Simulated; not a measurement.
# Sn5C: what a guessed cell relaxes into, part 2 of 2

Aim: relax a trial structure of Sn5C and see where it ends.

DFT PBE, scalar-relativistic, plane waves, PAW.

## 4. Relaxation on the finer mesh

The end of the coarse run is made exact in the group found at a tolerance of 0.06 Å and reduced to its primitive cell.

Input file input.yaml:

```yaml
crystal:
  lattice:
    - [6.0371762249, 0.0, 0.0]
    - [-3.0185881125, 5.2283479779, 0.0]
    - [0.0, 0.0, 5.4575043159]
  atoms:
    - { symbol: Sn, position: [0.6666666667, 0.3333333333, 0.0] }
    - { symbol: Sn, position: [0.5, 0.0, 0.5] }
    - { symbol: Sn, position: [0.5, 0.5, 0.5] }
    - { symbol: Sn, position: [0.0, 0.5, 0.5] }
    - { symbol: Sn, position: [0.3333333333, 0.6666666667, 0.0] }
    - { symbol: C, position: [0.0, 0.0, 0.0] }
basis:
  ecutwfc: 420
kpoints:
  mp_grid: { grid: [6, 6, 8] }
hamiltonian:
  xc: pbe
scf:
  occupations: { method: gaussian, width: 0.1 }
output:
  forces: true
  stress: true
  eigenvalues: true
relax:
  adjacent_minimum: "off"
  f_tol: 0.01
  max_steps: 80
  cell: { stress_tol: 0.05 }
```

The run is started by

```console
dft run input.yaml --threads 1 --pin off --max-ram 2560MiB --backend cpu --events-out ev --progress --plain --runs-dir out
```

Log:

```text
Warning: RAYON_NUM_THREADS=1 ignored (pool sized by the plan → 1); use --threads N
Engine: dft, aarch64-unknown-linux-gnu
Pseudopotentials: kind: paw
Pseudopotential: Sn, paw, valence charge 14, recommended cutoff 420 eV (normal), Sn.paw
Pseudopotential: C, paw, valence charge 4, recommended cutoff 420 eV (normal), C.paw
Functional definition: PBE
  parameter kappa = 0.804
  parameter beta = 0.06672455060314922
  exchange = pbe_x(kappa = kappa, mu = beta*pi^2/3)
  correlation = pbe_c(beta = beta)
Crystal: 6 atoms, lattice volume = 172.263 Å³
Basis set: ecut = 420 eV, 3385 PW (Γ), exchange–correlation on 90×90×80 points (8 copies of the dense FFT grid, shifted against one another)
Bands: 45, of which v1, the nominal top of the filled ones, is band 37 counted from 1 (36 counted from 0)
Symmetry: 24 space group operations
Space group: P6/mmm (ITA 191), of the structure as read, at distance tolerance 5.6e-5 Å
k-points: 35 of 288
Non-local potential: Sn, projectors of the file, l = 0: 2, l = 1: 2, l = 2: 2, l = 3: 2
Non-local potential: C, projectors of the file, l = 0: 2, l = 1: 2, l = 2: 1
PAW form: soft (Blöchl's): semilocal exchange-correlation on the pseudo side does not see the compensation charge
PAW one-centre angular grid: Sn, 590 points (default); XC on 64 Gauss nodes
PAW one-centre angular grid: C, 110 points (default); XC on 64 Gauss nodes
Initial density: superposition of atomic densities (neutral atoms: chi_scale 0, normalization atom), corrected by the library's trained network
Initial wavefunctions: pseudopotential atomic-orbital guess
Functional: x = pbe(κ = 0.804, μ = 0.2195149727645171), c = pbe(β = 0.06672455060314922)
SCF iter   1: F=—  HF=-30364.145070 eV  |F-HF|=—  |Δ(HF+E_count)|=         —  Δρ=3.91e-3  dr2=5.13e-2  ethr=1.77e-3  ⟨swp⟩=6.7  Hψ=6239  notcnv=0  defer=1
preconditioner: auto → LDOS  [metal: Δε(μ)=0.016 eV  Ē_g=17.909 eV  σ=0.100 eV  W_gap=0.09  n_scr=28 (ndim 8)  ℏωp=24.3 eV  f_vac=0.021  D(μ)=5.18/eV (n_scr^D=28)  β→1.0]
SCF iter   2: F=—  HF=-30364.139528 eV  |F-HF|=—  |Δ(HF+E_count)|=   5.54e-3  Δρ=8.75e-4  dr2=1.48e-3  ethr=6.94e-5  ⟨swp⟩=1.3  Hψ=1882  notcnv=0  defer=1
SCF iter   3: F=—  HF=-30364.139560 eV  |F-HF|=—  |Δ(HF+E_count)|=   3.25e-5  Δρ=4.57e-4  dr2=2.15e-4  ethr=2.01e-6  ⟨swp⟩=2.0  Hψ=2822  notcnv=0  defer=1
SCF iter   4: F=—  HF=-30364.139476 eV  |F-HF|=—  |Δ(HF+E_count)|=   8.39e-5  Δρ=7.30e-5  dr2=1.47e-5  ethr=2.90e-7  ⟨swp⟩=2.1  Hψ=2793  notcnv=0  defer=1
SCF iter   5: F=—  HF=-30364.139489 eV  |F-HF|=—  |Δ(HF+E_count)|=   1.31e-5  Δρ=4.48e-5  dr2=5.95e-6  ethr=1.98e-8  ⟨swp⟩=2.0  Hψ=2767  notcnv=0  defer=1
SCF iter   6: F=-30364.139489 eV  HF=-30364.139489 eV  |F-HF|=2.09e-8  |Δ(HF+E_count)|=   1.05e-8  Δρ=5.85e-6  dr2=7.12e-8  ethr=1.35e-10  ⟨swp⟩=7.6  Hψ=7347  notcnv=0
SCF 1 converged in 6 iterations: F = -30364.139489 eV  dr2 = 7.12e-8
relax step   1: F+E_penalty+E_count = -30364.13948936 eV  Δ(F+E_penalty+E_count) = +0.000e0 eV  max|allowed force component| = 1.369e-17 eV/Å  Δτ_max = 0.0000 Å  P = +0.107 GPa  Ω = 172.263 Å³  (6 SCF iters, dr2 threshold 1.00e-7 eV, accepted)
Crystal: 6 atoms, lattice volume = 172.484 Å³
Basis set: ecut = 420 eV, 3355 PW (Γ), exchange–correlation on 90×90×80 points (8 copies of the dense FFT grid, shifted against one another)
Initial density: handed on by an earlier stage of this run
Initial wavefunctions: those handed on with the density
iter 1 solved again at ethr=8.12e-6 eV; its pass at ethr=3.10e-3 eV (dr2=6.01e-3 eV) is discarded
SCF iter   1: F=—  HF=-30364.189870 eV  |F-HF|=—  |Δ(HF+E_count)|=         —  Δρ=1.25e-3  dr2=6.47e-3  ethr=8.12e-6  ⟨swp⟩=2.1  Hψ=8262  notcnv=0
preconditioner: auto → LDOS  [metal: Δε(μ)=0.008 eV  Ē_g=17.916 eV  σ=0.100 eV  W_gap=0.04  n_scr=28 (ndim 8)  ℏωp=24.3 eV  f_vac=0.021  D(μ)=6.11/eV (n_scr^D=46)  β→1.0]
SCF iter   2: F=—  HF=-30364.188875 eV  |F-HF|=—  |Δ(HF+E_count)|=   9.95e-4  Δρ=2.91e-4  dr2=1.78e-4  ethr=8.12e-6  ⟨swp⟩=2.0  Hψ=1741  notcnv=0
SCF iter   3: F=—  HF=-30364.188956 eV  |F-HF|=—  |Δ(HF+E_count)|=   8.08e-5  Δρ=9.84e-5  dr2=1.35e-5  ethr=2.41e-7  ⟨swp⟩=2.5  Hψ=2659  notcnv=0
SCF iter   4: F=—  HF=-30364.188951 eV  |F-HF|=—  |Δ(HF+E_count)|=   5.07e-6  Δρ=3.32e-5  dr2=1.83e-6  ethr=1.82e-8  ⟨swp⟩=2.0  Hψ=2876  notcnv=0
SCF iter   5: F=-30364.188950 eV  HF=-30364.188950 eV  |F-HF|=2.47e-8  |Δ(HF+E_count)|=   5.13e-7  Δρ=5.45e-6  dr2=5.55e-8  ethr=8.11e-10  ⟨swp⟩=7.4  Hψ=6493  notcnv=0
SCF 2 converged in 5 iterations: F = -30364.188950 eV  dr2 = 5.55e-8
relax step   2: F+E_penalty+E_count = -30364.18895022 eV  Δ(F+E_penalty+E_count) = -4.946e-2 eV  max|allowed force component| = 1.812e-17 eV/Å  Δτ_max = 0.0000 Å  P = -0.044 GPa  Ω = 172.484 Å³  energy of the carried Pulay correction = -9.710e-5 eV  (5 SCF iters, dr2 threshold 6.00e-7 eV, accepted)
Crystal: 6 atoms, lattice volume = 169.949 Å³
Basis set: ecut = 420 eV, 3367 PW (Γ), exchange–correlation on 90×90×80 points (8 copies of the dense FFT grid, shifted against one another)
iter 1 solved again at ethr=7.14e-6 eV; its pass at ethr=3.10e-3 eV (dr2=5.28e-3 eV) is discarded
SCF iter   1: F=—  HF=-30364.206226 eV  |F-HF|=—  |Δ(HF+E_count)|=         —  Δρ=1.42e-3  dr2=6.14e-3  ethr=7.14e-6  ⟨swp⟩=2.1  Hψ=8301  notcnv=0
preconditioner: auto → LDOS  [metal: Δε(μ)=0.002 eV  Ē_g=17.967 eV  σ=0.100 eV  W_gap=0.01  n_scr=28 (ndim 8)  ℏωp=24.5 eV  f_vac=0.020  D(μ)=6.34/eV (n_scr^D=58)  β→1.0]
SCF iter   2: F=—  HF=-30364.205196 eV  |F-HF|=—  |Δ(HF+E_count)|=   1.03e-3  Δρ=3.92e-4  dr2=2.67e-4  ethr=7.14e-6  ⟨swp⟩=2.0  Hψ=1945  notcnv=0
SCF iter   3: F=—  HF=-30364.205277 eV  |F-HF|=—  |Δ(HF+E_count)|=   8.12e-5  Δρ=1.93e-4  dr2=4.37e-5  ethr=3.61e-7  ⟨swp⟩=2.0  Hψ=2884  notcnv=0
SCF iter   4: F=—  HF=-30364.205270 eV  |F-HF|=—  |Δ(HF+E_count)|=   7.38e-6  Δρ=4.65e-5  dr2=4.65e-6  ethr=5.90e-8  ⟨swp⟩=2.0  Hψ=2849  notcnv=0
SCF iter   5: F=—  HF=-30364.205269 eV  |F-HF|=—  |Δ(HF+E_count)|=   6.09e-7  Δρ=1.53e-5  dr2=8.06e-7  ethr=8.11e-10  ⟨swp⟩=8.0  Hψ=7439  notcnv=0
SCF iter   6: F=-30364.205269 eV  HF=-30364.205269 eV  |F-HF|=4.33e-9  |Δ(HF+E_count)|=   7.31e-9  Δρ=4.07e-6  dr2=3.19e-8  ethr=8.11e-10  ⟨swp⟩=4.3  Hψ=4787  notcnv=0
the search or the solves at the SCF's close seem to have found levels that the self-consistency loop had missed (the run counts 1). By its estimate they hold under 1e-12 electrons; where the run keeps them, the occupations were computed again with them
SCF 3 converged in 6 iterations: F = -30364.205269 eV  dr2 = 3.19e-8
relax step   3: F+E_penalty+E_count = -30364.20526914 eV  Δ(F+E_penalty+E_count) = -1.632e-2 eV  max|allowed force component| = 2.274e-17 eV/Å  Δτ_max = 0.0000 Å  P = +0.523 GPa  Ω = 169.949 Å³  energy of the carried Pulay correction = +7.322e-4 eV  (6 SCF iters, dr2 threshold 6.00e-7 eV, accepted)
Crystal: 6 atoms, lattice volume = 173.788 Å³
Basis set: ecut = 420 eV, 3379 PW (Γ), exchange–correlation on 90×90×80 points (8 copies of the dense FFT grid, shifted against one another)
iter 1 solved again at ethr=6.27e-7 eV; its pass at ethr=3.10e-3 eV (dr2=4.64e-4 eV) is discarded
SCF iter   1: F=—  HF=-30364.205685 eV  |F-HF|=—  |Δ(HF+E_count)|=         —  Δρ=4.73e-4  dr2=5.15e-4  ethr=6.27e-7  ⟨swp⟩=3.0  Hψ=9816  notcnv=0
preconditioner: auto → LDOS  [metal: Δε(μ)=0.004 eV  Ē_g=17.910 eV  σ=0.100 eV  W_gap=0.02  n_scr=28 (ndim 8)  ℏωp=24.2 eV  f_vac=0.023  D(μ)=6.46/eV (n_scr^D=58)  β→1.0]
SCF iter   2: F=—  HF=-30364.205661 eV  |F-HF|=—  |Δ(HF+E_count)|=   2.34e-5  Δρ=1.56e-4  dr2=4.41e-5  ethr=6.27e-7  ⟨swp⟩=2.0  Hψ=2873  notcnv=0
SCF iter   3: F=—  HF=-30364.205665 eV  |F-HF|=—  |Δ(HF+E_count)|=   3.78e-6  Δρ=1.03e-4  dr2=1.69e-5  ethr=5.97e-8  ⟨swp⟩=2.0  Hψ=2885  notcnv=0
SCF iter   4: F=—  HF=-30364.205660 eV  |F-HF|=—  |Δ(HF+E_count)|=   5.01e-6  Δρ=2.19e-5  dr2=1.43e-6  ethr=2.29e-8  ⟨swp⟩=2.0  Hψ=2748  notcnv=0
SCF iter   5: F=-30364.205660 eV  HF=-30364.205660 eV  |F-HF|=2.39e-7  |Δ(HF+E_count)|=   1.64e-7  Δρ=9.34e-6  dr2=2.82e-7  ethr=8.11e-10  ⟨swp⟩=6.8  Hψ=6043  notcnv=0
SCF 4 converged in 5 iterations: F = -30364.205660 eV  dr2 = 2.82e-7
relax step   4: F+E_penalty+E_count = -30364.20565992 eV  Δ(F+E_penalty+E_count) = -3.908e-4 eV  max|allowed force component| = 1.773e-17 eV/Å  Δτ_max = 0.0000 Å  P = -0.398 GPa  Ω = 173.788 Å³  energy of the carried Pulay correction = -5.584e-4 eV  (5 SCF iters, dr2 threshold 6.00e-7 eV, accepted)
Crystal: 6 atoms, lattice volume = 172.046 Å³
iter 1 solved again at ethr=5.92e-7 eV; its pass at ethr=3.10e-3 eV (dr2=4.38e-4 eV) is discarded
SCF iter   1: F=—  HF=-30364.208460 eV  |F-HF|=—  |Δ(HF+E_count)|=         —  Δρ=2.87e-4  dr2=4.61e-4  ethr=5.92e-7  ⟨swp⟩=3.0  Hψ=8013  notcnv=0
preconditioner: auto → LDOS  [metal: Δε(μ)=0.007 eV  Ē_g=17.929 eV  σ=0.100 eV  W_gap=0.04  n_scr=28 (ndim 8)  ℏωp=24.4 eV  f_vac=0.022  D(μ)=6.31/eV (n_scr^D=58)  β→1.0]
SCF iter   2: F=—  HF=-30364.208422 eV  |F-HF|=—  |Δ(HF+E_count)|=   3.83e-5  Δρ=7.59e-5  dr2=1.76e-5  ethr=5.92e-7  ⟨swp⟩=1.1  Hψ=1578  notcnv=0
SCF iter   3: F=—  HF=-30364.208423 eV  |F-HF|=—  |Δ(HF+E_count)|=   1.85e-6  Δρ=3.75e-5  dr2=2.94e-6  ethr=2.37e-8  ⟨swp⟩=2.0  Hψ=2734  notcnv=0
SCF iter   4: F=-30364.208422 eV  HF=-30364.208422 eV  |F-HF|=7.12e-8  |Δ(HF+E_count)|=   9.39e-7  Δρ=6.74e-6  dr2=1.44e-7  ethr=7.44e-10  ⟨swp⟩=7.1  Hψ=6991  notcnv=0
SCF 5 converged in 4 iterations: F = -30364.208422 eV  dr2 = 1.44e-7
relax step   5: F+E_penalty+E_count = -30364.20842237 eV  Δ(F+E_penalty+E_count) = -2.762e-3 eV  max|allowed force component| = 8.481e-18 eV/Å  Δτ_max = 0.0000 Å  P = +0.008 GPa  Ω = 172.046 Å³  energy of the carried Pulay correction = +2.700e-5 eV  (4 SCF iters, dr2 threshold 5.51e-7 eV, accepted)
Crystal: 6 atoms, lattice volume = 172.070 Å³
iter 1 solved again at ethr=5.17e-8 eV; its pass at ethr=3.10e-3 eV (dr2=3.82e-5 eV) is discarded
SCF iter   1: F=—  HF=-30364.208446 eV  |F-HF|=—  |Δ(HF+E_count)|=         —  Δρ=1.01e-4  dr2=4.38e-5  ethr=5.17e-8  ⟨swp⟩=3.0  Hψ=7755  notcnv=0
preconditioner: auto → LDOS  [metal: Δε(μ)=0.005 eV  Ē_g=17.930 eV  σ=0.100 eV  W_gap=0.03  n_scr=28 (ndim 8)  ℏωp=24.4 eV  f_vac=0.022  D(μ)=6.36/eV (n_scr^D=58)  β→1.0]
SCF iter   2: F=—  HF=-30364.208455 eV  |F-HF|=—  |Δ(HF+E_count)|=   9.24e-6  Δρ=2.62e-5  dr2=1.78e-6  ethr=5.17e-8  ⟨swp⟩=1.2  Hψ=1582  notcnv=0
SCF iter   3: F=—  HF=-30364.208463 eV  |F-HF|=—  |Δ(HF+E_count)|=   7.94e-6  Δρ=1.21e-5  dr2=1.55e-7  ethr=2.40e-9  ⟨swp⟩=3.0  Hψ=3033  notcnv=0
SCF iter   4: F=-30364.208463 eV  HF=-30364.208463 eV  |F-HF|=4.79e-9  |Δ(HF+E_count)|=   3.31e-8  Δρ=2.09e-6  dr2=9.41e-9  ethr=1.38e-11  ⟨swp⟩=4.5  Hψ=6789  notcnv=0
SCF 6 converged in 4 iterations: F = -30364.208463 eV  dr2 = 9.41e-9
relax step   6: F+E_penalty+E_count = -30364.20846280 eV  Δ(F+E_penalty+E_count) = -4.043e-5 eV  max|allowed force component| = 2.776e-17 eV/Å  Δτ_max = 0.0000 Å  P = +0.001 GPa  Ω = 172.070 Å³  energy of the carried Pulay correction = +1.771e-5 eV  (4 SCF iters, dr2 threshold 1.02e-8 eV, accepted)
Basis set: ecut = 420 eV, 3367 PW (Γ), exchange–correlation on 80×80×80 points (8 copies of the dense FFT grid, shifted against one another)
Initial wavefunctions: pseudopotential atomic-orbital guess (no wavefunctions were taken with the density)
iter 1 solved again at ethr=4.52e-7 eV; its pass at ethr=3.10e-3 eV (dr2=3.35e-4 eV) is discarded
SCF iter   1: F=—  HF=-30364.209241 eV  |F-HF|=—  |Δ(HF+E_count)|=         —  Δρ=8.43e-5  dr2=6.96e-6  ethr=4.52e-7  ⟨swp⟩=3.0  Hψ=9850  notcnv=0
preconditioner: auto → LDOS  [metal: Δε(μ)=0.006 eV  Ē_g=17.930 eV  σ=0.100 eV  W_gap=0.03  n_scr=28 (ndim 8)  ℏωp=24.4 eV  f_vac=0.022  D(μ)=6.36/eV (n_scr^D=58)  β→1.0]
SCF iter   2: F=—  HF=-30364.209255 eV  |F-HF|=—  |Δ(HF+E_count)|=   1.35e-5  Δρ=2.13e-5  dr2=9.48e-7  ethr=9.41e-9  ⟨swp⟩=2.0  Hψ=2019  notcnv=0
SCF iter   3: F=—  HF=-30364.209255 eV  |F-HF|=—  |Δ(HF+E_count)|=   5.03e-7  Δρ=6.08e-6  dr2=4.06e-8  ethr=1.28e-9  ⟨swp⟩=2.0  Hψ=1879  notcnv=0
SCF iter   4: F=—  HF=-30364.209255 eV  |F-HF|=—  |Δ(HF+E_count)|=   4.93e-9  Δρ=1.31e-6  dr2=2.60e-9  ethr=5.48e-11  ⟨swp⟩=2.3  Hψ=2862  notcnv=0
SCF iter   5: F=—  HF=-30364.209255 eV  |F-HF|=—  |Δ(HF+E_count)|=   1.54e-9  Δρ=5.54e-7  dr2=7.71e-10  ethr=3.52e-12  ⟨swp⟩=2.0  Hψ=2891  notcnv=0
SCF iter   6: F=-30364.209255 eV  HF=-30364.209255 eV  |F-HF|=7.28e-12  |Δ(HF+E_count)|=  5.82e-11  Δρ=9.42e-8  dr2=2.18e-11  ethr=1.00e-12  ⟨swp⟩=3.7  Hψ=6247  notcnv=0
SCF 7 converged in 6 iterations: F = -30364.209255 eV  dr2 = 2.18e-11
relax step   7: F+E_penalty+E_count = -30364.20925519 eV  Δ(F+E_penalty+E_count) = -7.924e-4 eV  max|allowed force component| = 1.850e-17 eV/Å  Δτ_max = 0.0000 Å  P = +0.004 GPa  Ω = 172.070 Å³  stress off target by 1.85e-2 GPa  SCF on the basis re-selected at this cell (its energy is not comparable with the rows above)  (6 SCF iters)
basis re-selected at this cell: Δ(F+E_penalty+E_count) = -7.924e-4 eV, ΔP = +0.003 GPa vs the last step (what re-selecting the basis moved, of the pressure what is left beyond the Pulay correction that the steps carried, after the strain that the cell walked since its last selection, with what the two solves' SCF thresholds leave and, on support functions, any second-order correction that the steps lacked; it is no measure of the basis error at this ecutwfc). The dense FFT grid was sized anew with the basis: this SCF ran on 40×40×40 points, the steps before it on 45×45×40, so part of this shift can come from that change (see relax.cell in the input reference). This SCF's stress stands 1.85e-2 GPa from its target on what of the cell is left free (relax.cell.stress_tol is 5.00e-2 GPa) and its largest allowed force component is 1.85e-17 eV/Å (relax.f_tol is 1.00e-2 eV/Å): within both
SCF converged after 6 iterations
Free energy (F): -30364.209255 eV
Harris-Foulkes:  -30364.209255 eV  (|F-HF|=7.28e-12)
Internal energy: -30364.177496 eV  (E = F + TS)
E sigma→0 (E₀):  -30364.193376 eV
Entropy (-TS):   -0.031759 eV (-5.293 meV/atom)
Fermi energy:    8.024830 eV
--- Per-component energies (eV) ---
  E_band       = -584.982939
  E_kinetic    = 1001.479796
  E_local      = -5591.595668  (includes V_loc(G=0)·N_el)
  E_nonlocal   = -134.454954
  E_hartree    = 3220.746988
  E_xc         = -1955.847172
  E_vxc        = -532.137796  (∫ρ·V_xc dr)
  E_paw        = -20772.197399  (= ΣΔE_a)
  E_vpaw       = -1769.767969  (= ΣTr[D̂ρ^β])
  E_aug_tail   = -0.000001  (compensation charges beyond the density's cutoff)
  E_ewald      = -6132.309087
  E_smearing   = -0.031759  (= −TS)
  E_closure    = -0.000000  (closes the sum)
  Σ components = -30364.209255   (vs F -30364.209255, Δ=0.00e0)
--- Forces (eV/Å), atoms counted from 1 ---
  atom   1  Sn    -0.00000000     0.00000000     0.00000000
  atom   2  Sn     0.00000000     0.00000000     0.00000000
  atom   3  Sn     0.00000000    -0.00000000     0.00000000
  atom   4  Sn    -0.00000000     0.00000000     0.00000000
  atom   5  Sn     0.00000000    -0.00000000    -0.00000000
  atom   6  C      0.00000000    -0.00000000     0.00000000
  max |Σ_I F_I| component: 2.31e-18 eV/Å
--- Stress (GPa, compression-positive) ---
       -0.003337       0.000000      -0.000000
        0.000000      -0.003337      -0.000000
        0.000000      -0.000000       0.018514
  P = ⅓ Tr σ = 0.0039 GPa (0.039 kbar)
--- Band table (eV; the first three rows and the last of 35) ---
  k-point 0: bands = ["-13.7671", "-13.6715", "-13.6715", "-13.5796", "-13.5073", "-13.4947", "-13.4947", "-13.4148", "-13.4148", "-13.4109", "-13.4109", "-13.3838", "-13.3765", "-13.3695", "-13.3695", "-13.3607", "-13.3607", "-13.3327", "-13.3327", "-13.3311", "-13.2981", "-13.2981", "-13.2468", "-13.2468", "-13.1172", "-2.7951", "-0.3301", "1.8122", "1.9361", "2.9209", "2.9209", "3.7088", "5.4670", "5.6609", "5.6609", "7.8897", "7.8897", "8.0730", "8.0730", "8.2581", "8.5083", "9.2793", "9.2793", "11.9882", "12.4578"]
  k-point 1: bands = ["-13.7667", "-13.6713", "-13.6713", "-13.5896", "-13.5031", "-13.4900", "-13.4900", "-13.4271", "-13.4271", "-13.4068", "-13.4068", "-13.3881", "-13.3741", "-13.3741", "-13.3661", "-13.3571", "-13.3571", "-13.3311", "-13.3266", "-13.3266", "-13.3019", "-13.3019", "-13.2447", "-13.2447", "-13.1172", "-2.7319", "-0.4064", "1.5322", "1.8882", "2.9683", "2.9683", "4.3472", "5.1080", "5.7190", "5.7190", "7.4773", "7.4773", "7.7785", "7.7785", "8.2169", "8.9793", "10.0163", "10.0163", "12.0986", "12.2690"]
  k-point 2: bands = ["-13.7658", "-13.6708", "-13.6708", "-13.6105", "-13.4912", "-13.4775", "-13.4775", "-13.4448", "-13.4448", "-13.4055", "-13.4055", "-13.4002", "-13.3800", "-13.3800", "-13.3557", "-13.3557", "-13.3442", "-13.3311", "-13.3157", "-13.3157", "-13.3104", "-13.3104", "-13.2391", "-13.2391", "-13.1172", "-2.5478", "-0.6625", "1.0110", "2.1156", "3.0958", "3.0958", "4.3909", "5.5969", "5.8865", "5.8865", "6.6905", "6.6905", "7.4871", "7.4871", "8.1273", "10.0057", "11.2145", "11.2145", "12.0252", "12.0252"]
  k-point 34: bands = ["-13.5926", "-13.5715", "-13.5715", "-13.5373", "-13.5373", "-13.4771", "-13.4492", "-13.4469", "-13.4469", "-13.4044", "-13.4044", "-13.4028", "-13.3844", "-13.3844", "-13.3740", "-13.3723", "-13.3570", "-13.3570", "-13.3339", "-13.3339", "-13.3258", "-13.3105", "-13.3023", "-13.3023", "-13.2946", "-0.7022", "-0.7022", "-0.4944", "0.6416", "0.6416", "2.2103", "5.7678", "7.2150", "7.2150", "7.4013", "7.4013", "7.4970", "9.2997", "9.2997", "9.4020", "10.2382", "10.2382", "10.9334", "10.9334", "12.3713"]
--- Relaxed structure (6 steps of the walk, 6 accepted, 1 SCFs on fresh bases) ---
  F+E_penalty+E_count = -30364.20925519 eV   max|allowed force component| = 1.850e-17 eV/Å   (the final SCF, on the basis selected at the relaxed cell)
  cell:  # Å, volume = 172.0700 Å³
    - [5.8878296857213135, 2.8153150009266426e-11, -1.3602255183963377e-29]
    - [-2.943914842885038, 5.099010080976728, -2.462814520042597e-18]
    - [-3.9039795406263426e-33, -2.5707586658847997e-18, 5.731443052778816]
  atoms:
    - { symbol: Sn, position: [0.6666666666666669, 0.33333333333333337, -2.407412430484045e-34] }
    - { symbol: Sn, position: [0.5000000000000001, -5.246915910676116e-28, 0.5000000000000001] }
    - { symbol: Sn, position: [0.5, 0.5000000000000001, 0.5000000000000001] }
    - { symbol: Sn, position: [1.26042046645972e-19, 0.5000000000000001, 0.5000000000000001] }
    - { symbol: Sn, position: [0.3333333333333333, 0.6666666666666669, 1.925929944387236e-34] }
    - { symbol: C, position: [-1.296185609702174e-35, -4.860345134368967e-35, 9.273015376718553e-69] }
```

Wall time 1.9 min (1 thread of Arm Neoverse V1, shared host); peak memory 0.54 GiB.

The steps of the relaxation:

| step | E - E(step 1) (eV/cell) | largest force component (eV/Å) | pressure (GPa) | volume (Å³) |
| --- | --- | --- | --- | --- |
| 1 | 0.0000 | 0.0000 | 0.11 | 172.26 |
| 2 | -0.0495 | 0.0000 | -0.04 | 172.48 |
| 3 | -0.0658 | 0.0000 | 0.52 | 169.95 |
| 4 | -0.0662 | 0.0000 | -0.40 | 173.79 |
| 5 | -0.0689 | 0.0000 | 0.01 | 172.05 |
| 6 | -0.0690 | 0.0000 | 0.00 | 172.07 |
| 7 | -0.0698 | 0.0000 | 0.00 | 172.07 |

Step 1 is the start. Step 7 repeats the geometry before it on a plane-wave basis chosen anew for that cell, so its energy need not be comparable with the rows above.

|  | before | after | change |
| --- | --- | --- | --- |
| a (Å) | 6.037 | 5.888 | -2.5 % |
| b (Å) | 6.037 | 5.888 | -2.5 % |
| c (Å) | 5.458 | 5.731 | +5.0 % |
| volume (Å³/atom) | 28.71 | 28.68 | -0.1 % |
| shortest distance (Å) | 3.019 | 2.944 | -2.5 % |
| space group (0.01 Å) | P6/mmm | P6/mmm | same |

The run keeps the 24 symmetry operations of the start, so it could not have lowered the symmetry.

## 5. Results

This closing draws on all 2 parts. Changes of volume or cell count from the first structure of part 1.

| quantity | value |
| --- | --- |
| symmetry at the end (tolerance 0.05 Å) | space group P6/mmm (No. 191) |
| conventional cell | a = 5.888 Å, b = 5.888 Å, c = 5.731 Å, α = 90.00°, β = 90.00°, γ = 120.00° |
| volume | 28.68 Å³/atom |
| energy over the elements, grey Sn | +1.30 eV/atom |
| gap on the mesh | none (metal) |

**Reading.** The space group P6/mmm (No. 191) is kept, and the volume per atom grows by 14.4 % from the first guess. With a positive formation energy it can't be a ground state. No finished test with a distortion of lower symmetry is shown, so the end may be a saddle point.
